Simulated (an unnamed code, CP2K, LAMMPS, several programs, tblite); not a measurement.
Energy against volume for CdS in the 4H polytype structure, at fixed shape and fractional coordinates, computed by several methods (PBE and r2SCAN, where shown, with plane waves in the unnamed code); the cell shown is that of r2SCAN. With free coordinates or axes held, a curve is too stiff, and on another method's shape its minimum isn't the method's own volume. Space group P6_3mc (No. 186), hexagonal; a = 4.161 Å, c = 13.554 Å in the conventional setting, 25.40 Å³ an atom. Cd is surrounded by 4 S at 2.54–2.55 Å; Cd is surrounded by 4 S at 2.55 Å; S is surrounded by 4 Cd at 2.55 Å; S is surrounded by 4 Cd at 2.54–2.55 Å. No spin polarisation. The prototype was imposed, so other structures may be more stable. Energies count from each curve's lowest point; fits are third-order Birch-Murnaghan.

```cif
data_structure
_symmetry_space_group_name_H-M 'P 1'
_symmetry_Int_Tables_number 1
_cell_length_a 4.1606
_cell_length_b 4.1606
_cell_length_c 13.5542
_cell_angle_alpha 90.000
_cell_angle_beta 90.000
_cell_angle_gamma 120.000
_cell_volume 203.20
loop_
_atom_site_label
_atom_site_type_symbol
_atom_site_fract_x
_atom_site_fract_y
_atom_site_fract_z
_atom_site_occupancy
Cd1 Cd 0.00000 0.00000 0.99965 1
Cd2 Cd 0.33333 0.66667 0.24989 1
Cd3 Cd 0.00000 0.00000 0.49965 1
Cd4 Cd 0.66667 0.33333 0.74989 1
S1 S 0.00000 0.00000 0.18764 1
S2 S 0.33333 0.66667 0.43782 1
S3 S 0.00000 0.00000 0.68764 1
S4 S 0.66667 0.33333 0.93782 1
```

GFN2-xTB (tblite), on the shape of the cell shown, as a cluster of 72 atoms at the zone centre:
```tsv
V (Å³/atom)	E (meV/atom)
22.352	136.23
23.876	62.54
25.400	20.92
26.924	2.77
28.447	0.00
```
This method gives a far smaller gap than DFT in a full basis, or none.
V₀ = 27.97 Å³ an atom and B₀ = 24 GPa. The lowest point lies at an end of the range, so the fit is barely bracketed.

**Question.** CdTeZnSeHgS0.sw (LAMMPS), on the shape of its own relaxed cell, gives

| V (Å³/atom) | E (meV/atom) |
| --- | --- |
| 23.343 | 18.41 |
| 24.088 | 4.42 |
| 24.833 | 0.00 |
| 25.578 | 4.10 |
| 26.323 | 15.82 |

What equilibrium volume and bulk modulus follow?

**Answer.** V₀ = 24.83 Å³ an atom and B₀ = 61 GPa.

PBE, on the shape of its own relaxed cell:
```csv
V (Å³/atom),E (meV/atom)
24.464,17.59
25.244,4.17
26.025,0.00
26.806,3.64
27.587,13.91
```
V₀ = 26.03 Å³ an atom and B₀ = 53 GPa.

PBE/DZVP (CP2K), on the shape of the cell shown:
```
V (Å³/atom)  E (meV/atom)
     22.352        147.36
     23.876         52.76
     25.400          8.07
     26.924          0.00
     28.447         18.69
```
V₀ = 26.56 Å³ an atom and B₀ = 53 GPa.

GFN1-xTB (tblite), on the shape of the cell shown, as a cluster of 72 atoms at the zone centre:

| V (Å³/atom) | E (meV/atom) |
| --- | --- |
| 22.352 | 166.39 |
| 23.876 | 71.17 |
| 25.400 | 19.57 |
| 26.924 | 0.00 |
| 28.447 | 4.43 |

This method gives a far smaller gap than DFT in a full basis, or none.
V₀ = 27.35 Å³ an atom and B₀ = 41 GPa.

Spin-orbit coupling is left out.

Wall time of the runs, where recorded: PBE single point in the unnamed code (5 runs, 8 atoms), 4.9 to 6.6 s each on 2 threads. They ran on Intel Xeon Platinum 8259CL (Skylake/Cascade Lake). The times give a sense of scale. The hosts were shared, and the unnamed code was a development build.
